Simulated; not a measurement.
**Ca3AsCl3: a trial structure relaxed**

Where does Ca3AsCl3 go from the start given, structure listed in a database for this formula (Pm-3m, No. 221)?

Program: an electronic-structure code. Level of theory: DFT PBE, scalar-relativistic, plane waves, PAW. These are calculated values, not measurements.

## 1. The structure to begin with

Symmetry: Pm-3m, No. 221, cubic system. Conventional cell: a = 5.756 Å, b = 5.756 Å, c = 5.756 Å, α = 90.00°, β = 90.00°, γ = 90.00°. Around Ca (site symmetry 4/mmm) lie 2 As at 2.88 Å and 4 Cl at 2.88 Å. As (site symmetry m-3m) has 6 Ca at 2.88 Å in its first shell of neighbours. Cl (site symmetry 4/mmm) is surrounded by 4 Ca at 2.88 Å.

As a file:

```
CELL_PARAMETERS angstrom
5.75617 0.00000 0.00000
0.00000 5.75617 0.00000
0.00000 0.00000 5.75617
ATOMIC_POSITIONS crystal
Ca 0.50000 0.00000 0.00000
Ca 0.00000 0.50000 0.00000
Ca 0.00000 0.00000 0.50000
As 0.00000 0.00000 0.00000
Cl 0.50000 0.00000 0.50000
Cl 0.50000 0.50000 0.00000
Cl 0.00000 0.50000 0.50000
```

(A quick probe on a coarse mesh, which set the mesh and smearing, is not shown.)

## 3. The relaxation

File input.yaml:

```yaml
crystal:
  lattice:
    - [5.75617461, 0.0, 0.0]
    - [0.0, 5.75617461, 0.0]
    - [0.0, 0.0, 5.75617461]
  atoms:
    - { symbol: Ca, position: [0.5, 0.0, 0.0] }
    - { symbol: Ca, position: [0.0, 0.5, 0.0] }
    - { symbol: Ca, position: [0.0, 0.0, 0.5] }
    - { symbol: As, position: [0.0, 0.0, 0.0] }
    - { symbol: Cl, position: [0.5, 0.0, 0.5] }
    - { symbol: Cl, position: [0.5, 0.5, 0.0] }
    - { symbol: Cl, position: [0.0, 0.5, 0.5] }
basis:
  ecutwfc: 420
kpoints:
  mp_grid: { grid: [6, 6, 6] }
hamiltonian:
  xc: pbe
scf:
  occupations: { method: gaussian, width: 0.02 }
output:
  forces: true
  stress: true
  eigenvalues: true
relax:
  adjacent_minimum: "off"
  f_tol: 0.01
  max_steps: 80
  cell: { stress_tol: 0.05 }
```

On the command line:

```console
$ dft run input.yaml --threads 1 --pin off --max-ram 2560MiB --backend cpu --events-out ev --progress --plain --runs-dir out
```

What does the calculation give?

The runs gave:

Formation energies count from the elements, computed with the same settings in runs not shown here.

| quantity | value |
| --- | --- |
| cell | a = 5.779 Å, b = 5.779 Å, c = 5.779 Å, α = 90.00°, β = 90.00°, γ = 90.00° |
| space group | Pm-3m (No. 221) |
| volume | 27.57 Å³/atom |
| gap on the mesh | 1.84 eV |
| formation energy from the elements | -2.039 eV/atom |

The space group stayed Pm-3m, and from the first guess the volume went from 27.25 to 27.57 Å³/atom. With -2.04 eV/atom it lies under the elements, which doesn't yet make it stable against other compounds of them.

These are semilocal Kohn-Sham gaps, which aren't the measured quantity. Such gaps usually fall short of the measured ones.

Wall times with 7 atoms in the input: PBE single point, 7.6 s; PBE cell relaxation, 51 s. They ran on one thread of Arm Neoverse V1. This isn't a like-for-like benchmark. The hosts were shared with other jobs. The program was a development build.
